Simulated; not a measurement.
# ZrN+ (triplet): trial inputs and their diagnosis

2 inputs are run for ZrN+ (triplet) as typed; the log has to tell whether the result can be used and what must change.

Program: an electronic-structure code, Gaussian basis. Level of theory: the settings change from run to run. These are calculated values, not measurements.

## (1) What is computed

The geometry is a PBE0/def2-TZVP stationary point (not a proven minimum) of the parent state, kept for this charge and spin. No spin-orbit coupling is included. Elements past krypton take def2 core potentials. 

2 atoms, charge 1, spin multiplicity 3.

Atoms are counted from 1 here; the program's logs count them from 0.

Bond lengths: Zr1–N2 1.771 Å.

## (2) Try 1

Contents of in.yaml:

```yaml
crystal:
  periodic: [false, false, false]
  atoms:
    - {symbol: Zr, position_ang: [0.000000, 0.000000, 0.000000]}
    - {symbol: N, position_ang: [0.000000, 0.000000, 1.771293]}
basis:
  gaussian: {orbitals: def2-SVP}
total_charge: 1
magnetization: {spin_polarized: false, initial_magnetization: 2}
correlation: {method: sc_nevpt2, electrons: all, diis_vectors: 1}
```

On the command line:

```sh
dft run in.yaml --threads 1 --pin off --events-out ev --progress --plain --max-ram 2393MiB
```

What it wrote:

```text
Error: "diis_vectors" apply only to coupled cluster; leave them out
```

Run time: 0.03 s. Hardware: 1 thread of Arm Neoverse V2, shared host.

What is wrong: The run was refused. It says: «"diis_vectors" apply only to coupled cluster». 

## (3) Try 2

Contents of in.yaml:

```yaml
crystal:
  periodic: [false, false, false]
  atoms:
    - {symbol: Zr, position_ang: [0.000000, 0.000000, 0.000000]}
    - {symbol: N, position_ang: [0.000000, 0.000000, 1.771293]}
basis:
  gaussian: {orbitals: def2-SVP}
total_charge: 1
magnetization: {spin_polarized: false, initial_magnetization: 2}
correlation: {method: sc_nevpt2, electrons: outside_noble_gas}
output: {forces: true}
```

Same command.

What it wrote:

```text
Error: this correlation method needs an active space: name one as the reference
```

It took 0.03 s on 1 thread of Arm Neoverse V2, shared host.

What is wrong: The run was refused. This method needs an active space and has none. To mend it, add an active_space block.

## (4) Summary

| try | level | ended | cause | time |
| --- | --- | --- | --- | --- |
| 1 | 'sc_nevpt2'/def2-SVP | refused | "diis_vectors" apply only to coupled cluster | 0.03 s |
| 2 | 'sc_nevpt2'/def2-SVP | refused | this method needs an active space and has none | 0.03 s |

2 refused.
